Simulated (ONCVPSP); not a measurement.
# Pseudopotential generation for actinium: ONCV, LDA (Perdew-Wang 92)

Do these settings give a usable potential? It is generated, then checked for transferability, scattering, ghosts and hardness.

Program: ONCVPSP 4.0.1. Reference atom: LDA (Perdew-Wang 92), scalar-relativistic, spherical and spin-unpolarised. All values are calculated.

### Step 1. Settings

The settings as typed:

```
element                 : actinium (Ac, Z = 89)
type                    : optimised norm-conserving Vanderbilt (ONCV)
frozen core             : [Xe] 4f14 5d10
valence charge          : 11
reference configuration : 6s2 6p6 6d1 7s1 (charge +1)
partial waves           : 6s+7s: rc 2.55 bohr, ncon 3, nbas 6, qcut 4.8 1/bohr, 3 projectors, debl 3.6 Ha; 6p: rc 3.20 bohr, ncon 4, nbas 8, qcut 4.7 1/bohr, 1 projector; 6d: rc 2.55 bohr, ncon 3, nbas 8, qcut 5.2 1/bohr, local; f scattering state at 0.02 Ha: rc 2.90 bohr, ncon 3, nbas 6, qcut 4.2 1/bohr, 2 projectors, debl 2.4 Ha
local potential         : the d channel
core correction         : not asked for
```

The nodes and maxima of the atom's own shells, from an earlier all-electron run, set the scale for the radii.

All-electron outer shells of the reference configuration (LDA (PZ), scalar-relativistic, ld1.x):

| shell | level (eV) | outermost node (bohr) | outermost maximum (bohr) |
| --- | --- | --- | --- |
| 6s | -46.67 | 0.83 | 1.45 |
| 6p | -26.05 | 0.95 | 1.75 |
| 7s | -8.93 | 1.89 | 3.57 |
| 6d | -7.64 | 1.17 | 2.58 |
| 5f | -5.81 | 0.47 | 1.25 |
| 7p | -5.29 | 2.36 | 4.65 |

### Step 2. The generation run

Ac.dat reads:

```
# ATOM AND REFERENCE CONFIGURATION
# atsym  z   nc   nv     iexc    psfile
  Ac 89.00   13    4  -001012      upf
#
#   n    l    f
    1    0    2.00
    2    0    2.00
    2    1    6.00
    3    0    2.00
    3    1    6.00
    3    2   10.00
    4    0    2.00
    4    1    6.00
    4    2   10.00
    4    3   14.00
    5    0    2.00
    5    1    6.00
    5    2   10.00
    6    0    2.00
    6    1    6.00
    6    2    1.00
    7    0    1.00
#
# PSEUDOPOTENTIAL AND OPTIMIZATION
# lmax
    3
#
#   l,   rc,      ep,       ncon, nbas, qcut
    0    2.55    0.00    3    6    4.80
    1    3.20    0.00    4    8    4.70
    2    2.55    0.00    3    8    5.20
    3    2.90    0.02    3    6    4.20
#
# LOCAL POTENTIAL
# lloc, lpopt,  rc(5),   dvloc0
    2    5    2.55    0.00
#
# VANDERBILT-KLEINMAN-BYLANDER PROJECTORs
# l, nproj, debl
    0    3    3.60
    1    1    2.50
    2    0    2.50
    3    2    2.40
#
# MODEL CORE CHARGE
# icmod, fcfact, rcfact
    0    0.00    0.00
#
# LOG DERIVATIVE ANALYSIS
# epsh1, epsh2, depsh
   -3.00    5.00    0.02
#
# OUTPUT GRID
# rlmax, drl
    6.00    0.01
#
# TEST CONFIGURATIONS
# ncnf
    4
# nvcnf
#   n    l    f
    4
    6    0    2.00
    6    1    6.00
    6    2    1.00
    7    0    2.00
#
    4
    6    0    2.00
    6    1    6.00
    6    2    1.00
    7    0    0.00
#
    4
    6    0    2.00
    6    1    6.00
    6    2    0.00
    7    0    0.00
#
    4
    6    0    2.00
    6    1    6.00
    6    2    2.00
    7    0    0.00
#
```

Run with:

```
$ oncvpsp.x < Ac.dat > Ac.out
```

What the program wrote to Ac.out (without the consistency checks and plot data):

```text
ONCVPSP  (Optimized Norm-Conservinng Vanderbilt PSeudopotential)
scalar-relativistic version 4.0.1

#   n    l    f        energy (Ha)
    1    0    2.00    -3.9340126E+03
    2    0    2.00    -7.2647000E+02
    2    1    6.00    -6.1003778E+02
    3    0    2.00    -1.8130759E+02
    3    1    6.00    -1.4872117E+02
    3    2   10.00    -1.1903260E+02
    4    0    2.00    -4.5180391E+01
    4    1    6.00    -3.4525294E+01
    4    2   10.00    -2.3331803E+01
    4    3   14.00    -1.1280370E+01
    5    0    2.00    -9.8769075E+00
    5    1    6.00    -6.6514405E+00
    5    2   10.00    -3.1627474E+00
    6    0    2.00    -1.7153321E+00
    6    1    6.00    -9.5741846E-01
    6    2    1.00    -2.8070114E-01
    7    0    1.00    -3.2789925E-01

Reference configufation results
  iterations    24
  all-electron total energy (Ha)   -2.56905744D+04

Begin loop to  construct optimized pseudo wave functions
and semi-local pseudopoentials for all angular momenta

   Wellstate for l =  0  n = 10
     eigenvalue =   3.2721
     asymptotic potential =   3.7721
     half-point radius =  4.7352

Calculating optimized projector #   1

 for l=   0

    Fraction of norm inside rc  0.955188
    Optimizing pswf for qcut=   4.80 a_B^-1,  ecut=  11.51 Ha
    Residual kinetic energy error=  3.38D-06 Ha

    Energy error per electron        Cutoff
         Ha          eV             Ha
         0.01000     0.27211        5.59
         0.00100     0.02721        7.75
         0.00010     0.00272        9.22
         0.00001     0.00027       11.04

Calculating optimized projector #   2

 for l=   0

    Fraction of norm inside rc  0.101338
    Optimizing pswf for qcut=   4.80 a_B^-1,  ecut=  11.51 Ha
    Residual kinetic energy error=  2.64D-06 Ha

    Energy error per electron        Cutoff
         Ha          eV             Ha
         0.01000     0.27211        4.81
         0.00100     0.02721        7.49
         0.00010     0.00272        9.25
         0.00001     0.00027       10.96

Calculating optimized projector #   3

 for l=   0

    Fraction of norm inside rc  0.096061
    Optimizing pswf for qcut=   4.80 a_B^-1,  ecut=  11.51 Ha
    Residual kinetic energy error=  3.16D-04 Ha

    Energy error per electron        Cutoff
         Ha          eV             Ha
         0.01000     0.27211        8.52
         0.00100     0.02721       10.38
         0.00010     0.00272       17.54
         0.00001     0.00027       28.42

Calculating optimized projector #   1

 for l=   1

    Fraction of norm inside rc  0.953260
    Optimizing pswf for qcut=   4.70 a_B^-1,  ecut=  11.02 Ha
    Residual kinetic energy error=  1.94D-08 Ha

    Energy error per electron        Cutoff
         Ha          eV             Ha
         0.01000     0.27211        3.03
         0.00100     0.02721        3.90
         0.00010     0.00272        5.26
         0.00001     0.00027        7.81

Calculating optimized projector #   1

 for l=   2

    Fraction of norm inside rc  0.334463
    Optimizing pswf for qcut=   5.21 a_B^-1,  ecut=  13.55 Ha
    Residual kinetic energy error=  1.13D-07 Ha

    Energy error per electron        Cutoff
         Ha          eV             Ha
         0.01000     0.27211        2.69
         0.00100     0.02721        4.06
         0.00010     0.00272        8.52
         0.00001     0.00027       10.60

WARNING wellstate: localized bound state found for n= 5 l= 3
WARNING this state with energy -0.21364583
WARNING will be used for the first projector

   Wellstate for l =  3  n =  8
     eigenvalue =   2.1864
     asymptotic potential =   2.6864
     half-point radius =  4.9898

Calculating optimized projector #   1

 for l=   3

    Fraction of norm inside rc  0.851747
    Optimizing pswf for qcut=   4.20 a_B^-1,  ecut=   8.83 Ha
    Residual kinetic energy error=  4.33D-03 Ha

    Energy error per electron        Cutoff
         Ha          eV             Ha
         0.01000     0.27211        8.33
         0.00100     0.02721       17.90
         0.00010     0.00272       34.82
         0.00001     0.00027       79.14

Calculating optimized projector #   2

 for l=   3

    Fraction of norm inside rc  0.204719
    Optimizing pswf for qcut=   4.20 a_B^-1,  ecut=   8.83 Ha
    Residual kinetic energy error=  1.44D-01 Ha

    Energy error per electron        Cutoff
         Ha          eV             Ha
         0.01000     0.27211       23.48
         0.00100     0.02721       35.83
         0.00010     0.00272       74.15

Construct Vanderbilt / Kleinmman-Bylander projectors

B matrix Hermiticity error, ll=   0
   1   2    1.3047E-04
   1   3   -4.5118E-04
   2   3    1.5639E-04

  Orthonormal projector coefficients  3.4752E+00 -7.3875E-01  3.7015E-01

B matrix Hermiticity error, ll=   3
   1   2    1.8439E-04

  Orthonormal projector coefficients -4.0493E+00 -1.9253E+00

Pseudoatom total energy  -29.753779

Diagnostic tests using Vanderbilt-Kleinman-Bylander pseudopotentials
  1 or more projectors used as specified by nproj input data

   l    rcore       rmatch      e in        delta e   norm test  slope test

   0   2.5584799   2.6361609  -1.7153321   0.0000026   1.0001356   1.0001313
   0   2.5584799   2.6361609  -0.3278992   0.0000029   1.0000344   1.0000147
   0   2.5584799   2.6361609   3.2721008   0.0000260   1.0003746   1.0003746

   1   3.2114804   3.3089879  -0.9574185   0.0000000   0.9999999   0.9999990

   2   2.5584799   2.6361609  -0.2807011   0.0000014   1.0000034   1.0000379

   3   2.9009457   2.9890247  -0.2136458  -0.0000916   0.9998141   0.9994499
   3   2.9009457   2.9890247   2.1863542   0.0000627   0.9993774   0.9993774

 Testing for bound ghosts
   n   l    E NL Schr. Eq   E Basis Diag.   E Cutoff

   1   0       -1.715330       -1.715331     29.15
   2   0       -0.327896       -0.320244     29.15

   2   1       -0.957418       -0.957418     21.79

   4   3       -0.213737       -0.213228     25.71

 Testing for highly-localized positive-energy ghosts
       l    <radius>/rc     E Basis Diag.   E Cutoff

       0        0.998806        8.278328     29.15  WARNING - GHOST(+)

Test configuration 0

   n   l     f        eae           eps        diff
   1   0  2.0000-3934.01256516
   2   0  2.0000 -726.46999675
   2   1  6.0000 -610.03777545
   3   0  2.0000 -181.30758877
   3   1  6.0000 -148.72116692
   3   2 10.0000 -119.03259605
   4   0  2.0000  -45.18039089
   4   1  6.0000  -34.52529446
   4   2 10.0000  -23.33180333
   4   3 14.0000  -11.28036998
   5   0  2.0000   -9.87690752
   5   1  6.0000   -6.65144054
   5   2 10.0000   -3.16274739
   6   0  2.0000   -1.71533214   -1.71532957    2.57D-06
   6   1  6.0000   -0.95741846   -0.95741846    0.00D+00
   6   2  1.0000   -0.28070114   -0.28069969    1.45D-06
   7   0  1.0000   -0.32789925   -0.32789631    2.93D-06

    Total energies and differences
      AE_ref= -2.56905744D+04  AE_tst= -2.56905744D+04  dif=  0.00D+00
      PS_ref= -2.97537793D+01  PS_tst= -2.97537793D+01  dif= -1.21D-13
      PSP excitation error=  1.21D-13

Test configuration 1

   n   l     f        eae           eps        diff
   1   0  2.0000-3933.79509404
   2   0  2.0000 -726.25305520
   2   1  6.0000 -609.82083695
   3   0  2.0000 -181.09062172
   3   1  6.0000 -148.50420240
   3   2 10.0000 -118.81566312
   4   0  2.0000  -44.96345944
   4   1  6.0000  -34.30837850
   4   2 10.0000  -23.11490863
   4   3 14.0000  -11.06347787
   5   0  2.0000   -9.66032507
   5   1  6.0000   -6.43498270
   5   2 10.0000   -2.94657981
   6   0  2.0000   -1.50046330   -1.50004384    4.19D-04
   6   1  6.0000   -0.74421212   -0.74408927    1.23D-04
   6   2  1.0000   -0.08721579   -0.08729785   -8.21D-05
   7   0  2.0000   -0.15014197   -0.15011775    2.42D-05

    Total energies and differences
      AE_ref= -2.56905744D+04  AE_tst= -2.56908115D+04  dif= -2.37D-01
      PS_ref= -2.97537793D+01  PS_tst= -2.99909879D+01  dif= -2.37D-01
      PSP excitation error=  4.94D-05

Test configuration 2

   n   l     f        eae           eps        diff
   1   0  2.0000-3934.26520788
   2   0  2.0000 -726.72191275
   2   1  6.0000 -610.28968209
   3   0  2.0000 -181.55947982
   3   1  6.0000 -148.97305143
   3   2 10.0000 -119.28444915
   4   0  2.0000  -45.43215113
   4   1  6.0000  -34.77702066
   4   2 10.0000  -23.58349255
   4   3 14.0000  -11.53205035
   5   0  2.0000  -10.12794057
   5   1  6.0000   -6.90222054
   5   2 10.0000   -3.41297542
   6   0  2.0000   -1.96280337   -1.96322262   -4.19D-04
   6   1  6.0000   -1.20125093   -1.20134181   -9.09D-05
   6   2  1.0000   -0.49815289   -0.49795518    1.98D-04

    Total energies and differences
      AE_ref= -2.56905744D+04  AE_tst= -2.56901510D+04  dif=  4.23D-01
      PS_ref= -2.97537793D+01  PS_tst= -2.93302630D+01  dif=  4.24D-01
      PSP excitation error= -1.14D-04

Test configuration 3

   n   l     f        eae           eps        diff
   1   0  2.0000-3934.61151503
   2   0  2.0000 -727.07008591
   2   1  6.0000 -610.63778724
   3   0  2.0000 -181.90684378
   3   1  6.0000 -149.32038350
   3   2 10.0000 -119.63204185
   4   0  2.0000  -45.77861515
   4   1  6.0000  -35.12337494
   4   2 10.0000  -23.92981939
   4   3 14.0000  -11.87831858
   5   0  2.0000  -10.47240623
   5   1  6.0000   -7.24602830
   5   2 10.0000   -3.75565722
   6   0  2.0000   -2.29713734   -2.29433474    2.80D-03
   6   1  6.0000   -1.52363156   -1.52215360    1.48D-03

    Total energies and differences
      AE_ref= -2.56905744D+04  AE_tst= -2.56895168D+04  dif=  1.06D+00
      PS_ref= -2.97537793D+01  PS_tst= -2.86964663D+01  dif=  1.06D+00
      PSP excitation error=  3.04D-04

Test configuration 4

   n   l     f        eae           eps        diff
   1   0  2.0000-3933.97003870
   2   0  2.0000 -726.42553405
   2   1  6.0000 -609.99335290
   3   0  2.0000 -181.26345537
   3   1  6.0000 -148.67704389
   3   2 10.0000 -118.98829856
   4   0  2.0000  -45.13653379
   4   1  6.0000  -34.48145130
   4   2 10.0000  -23.28792705
   4   3 14.0000  -11.23651095
   5   0  2.0000   -9.83317013
   5   1  6.0000   -6.60773687
   5   2 10.0000   -3.11893809
   6   0  2.0000   -1.67261519   -1.67495602   -2.34D-03
   6   1  6.0000   -0.91847284   -0.91946326   -9.90D-04
   6   2  2.0000   -0.25463185   -0.25460590    2.59D-05

    Total energies and differences
      AE_ref= -2.56905744D+04  AE_tst= -2.56905240D+04  dif=  5.03D-02
      PS_ref= -2.97537793D+01  PS_tst= -2.97032151D+01  dif=  5.06D-02
      PSP excitation error= -2.31D-04
```

Run time: 4.9 s. Hardware: 1 thread of Intel Xeon Platinum 8488C, shared host.

The projector energies used in the f channel were -0.214, 2.186 Ha; the program set a typed value aside.

All-electron and pseudo partial waves u(r) = r·R(r), from the program's wave files:

| r (bohr) | 6p AE | 6p PS |
| --- | --- | --- |
| 0.160 | -0.0816 | 0.0175 |
| 0.320 | 0.2599 | 0.0685 |
| 0.480 | -0.2157 | 0.1480 |
| 0.640 | -0.4469 | 0.2487 |
| 0.800 | -0.2970 | 0.3612 |
| 0.960 | 0.0202 | 0.4755 |
| 1.120 | 0.3388 | 0.5815 |
| 1.280 | 0.5854 | 0.6708 |
| 1.440 | 0.7440 | 0.7370 |
| 1.600 | 0.8243 | 0.7764 |
| 1.760 | 0.8445 | 0.7884 |
| 1.920 | 0.8225 | 0.7748 |
| 2.080 | 0.7734 | 0.7398 |
| 2.240 | 0.7091 | 0.6887 |
| 2.400 | 0.6379 | 0.6273 |
| 2.560 | 0.5655 | 0.5609 |
| 2.720 | 0.4955 | 0.4940 |
| 2.880 | 0.4302 | 0.4299 |
| 3.040 | 0.3707 | 0.3707 |
| 3.200 | 0.3175 | 0.3175 |
| 3.360 | 0.2705 | 0.2705 |
| 3.520 | 0.2294 | 0.2294 |
| 3.680 | 0.1938 | 0.1938 |
| 3.840 | 0.1632 | 0.1632 |
| 4.000 | 0.1370 | 0.1370 |
| 4.160 | 0.1147 | 0.1147 |

### Step 3. The configuration tests of the same run

Energies count from the reference configuration 6s2 6p6 6d1 7s1; the error is all-electron less pseudo.

| valence configuration | charge | ΔE all-electron (eV) | error AE − PS (meV) |
| --- | --- | --- | --- |
| 6s2 6p6 6d1 7s2 | 0 | -6.453 | +1.3 |
| 6s2 6p6 6d1 7s0 | +2 | 11.521 | -3.1 |
| 6s2 6p6 6d0 7s0 | +3 | 28.779 | +8.3 |
| 6s2 6p6 6d2 7s0 | +1 | 1.370 | -6.3 |

### Step 4. Does it scatter like the atom?

Taken from the files of the generation run. The phase is arctan(r·R′/R) of the radial function R, unwrapped, with energies in Ha. A pole is an energy at which the radial function vanishes at the test radius. The pseudo phase is shifted by a multiple of π to meet the all-electron one at the reference energy. Levels narrower than the energy grid can be missing from the poles. The last column is the largest difference on the grid between −0.5 and +0.5 Ha.

```tsv
channel	radius (bohr)	reference (Ha)	poles AE	poles PS	window around the reference with phases within 0.05 rad (Ha)	largest difference near zero (rad)
s	2.59	-0.33	-1.53, 2.60	-1.53, 2.60	the whole range	0.000
p	3.25	-0.96	-0.85, 1.61	-0.85, 1.35, 4.28	below -0.2	0.268
d	2.59	-0.28	0.91	0.85, 4.66	below 1.6	0.005
f	2.94	-0.21	-0.08, 2.07	-0.07, 2.07	-0.3 to 0.1	0.113
```

Phases (rad) along the scan:

| E (Ha) | p AE | p PS | d AE | d PS |
| --- | --- | --- | --- | --- |
| -2.98 | 1.406 | 1.406 | 1.373 | 1.357 |
| -2.54 | 1.383 | 1.383 | 1.335 | 1.329 |
| -2.10 | 1.349 | 1.348 | 1.293 | 1.288 |
| -1.66 | 1.279 | 1.278 | 1.224 | 1.219 |
| -1.22 | 0.931 | 0.926 | 1.087 | 1.081 |
| -0.78 | -1.648 | -1.650 | 0.680 | 0.672 |
| -0.34 | -1.945 | -1.964 | -0.637 | -0.637 |
| 0.10 | -2.949 | -3.217 | -1.288 | -1.290 |
| 0.54 | -4.345 | -4.423 | -1.482 | -1.490 |
| 0.98 | -4.586 | -4.628 | -1.586 | -1.600 |
| 1.42 | -4.682 | -4.726 | -1.671 | -1.703 |
| 1.86 | -4.750 | -4.821 | -1.781 | -1.877 |
| 2.30 | -4.826 | -5.052 | -2.022 | -2.608 |
| 2.74 | -4.987 | -7.151 | -3.142 | -4.200 |
| 3.18 | -6.228 | -7.680 | -4.262 | -4.499 |
| 3.62 | -7.567 | -7.781 | -4.494 | -4.601 |
| 4.06 | -7.726 | -7.833 | -4.585 | -4.658 |
| 4.50 | -7.789 | -7.874 | -4.638 | -4.699 |
| 4.94 | -7.827 | -7.921 | -4.674 | -4.736 |

### Step 5. Convergence and ghost test

From the same output: the cutoffs (Ha) at which the residual kinetic energy of the hardest occupied pseudo-wave falls to 1 and 0.1 mHa per electron are 7.8 Ha and 9.2 Ha.

The program's own ghost test: no bound ghost flagged; GHOST(+) flagged for s at 225.3 eV.

Cutoff (Ha) at which the first wave of each channel reaches a given error (Ha per electron):

| error | s | p | d | f |
| --- | --- | --- | --- | --- |
| 1.0e-02 | 5.6 | 3.0 | 2.7 | 8.3 |
| 3.2e-03 | 6.7 | 3.5 | 3.3 | 9.9 |
| 1.0e-03 | 7.7 | 3.9 | 4.1 | 17.9 |
| 3.2e-04 | 8.5 | 4.4 | 6.7 | 24.7 |
| 1.0e-04 | 9.2 | 5.3 | 8.5 | 34.8 |
| 3.2e-05 | 9.9 | 6.5 | 9.7 | 51.9 |
| 1.0e-05 | 11.0 | 7.8 | 10.6 | 79.1 |

### Step 6. Results

```
                                                quantity                          value
  cutoffs for 1 and 0.1 mHa per electron, occupied waves              7.8 Ha and 9.2 Ha
                                            bound ghosts                     none found
                                          GHOST(+) flags                    s at 225 eV
                            largest test error (AE − PS)  +8.3 meV, for 6s2 6p6 6d0 7s0
largest phase difference near zero energy, channels read                      0.268 rad
                 projector energies reset by the program            f: -0.214, 2.186 Ha
```

In words: The worst unpolarised test, 6s2 6p6 6d0 7s0, is off by 8.3 meV on 28.8 eV; by total energies transferability rates as good. It counts as soft on the atom at that tolerance, with 7.8 Ha needed at the looser tolerance. That counts occupied waves only; other projectors can need more. No bound ghost shows below the valence levels. Near zero energy the largest phase difference among the channels read is 0.27 rad, in the p channel. The program also flags highly localised states, GHOST(+) (s). These are tests on the free atom; a crystal test is still owed.
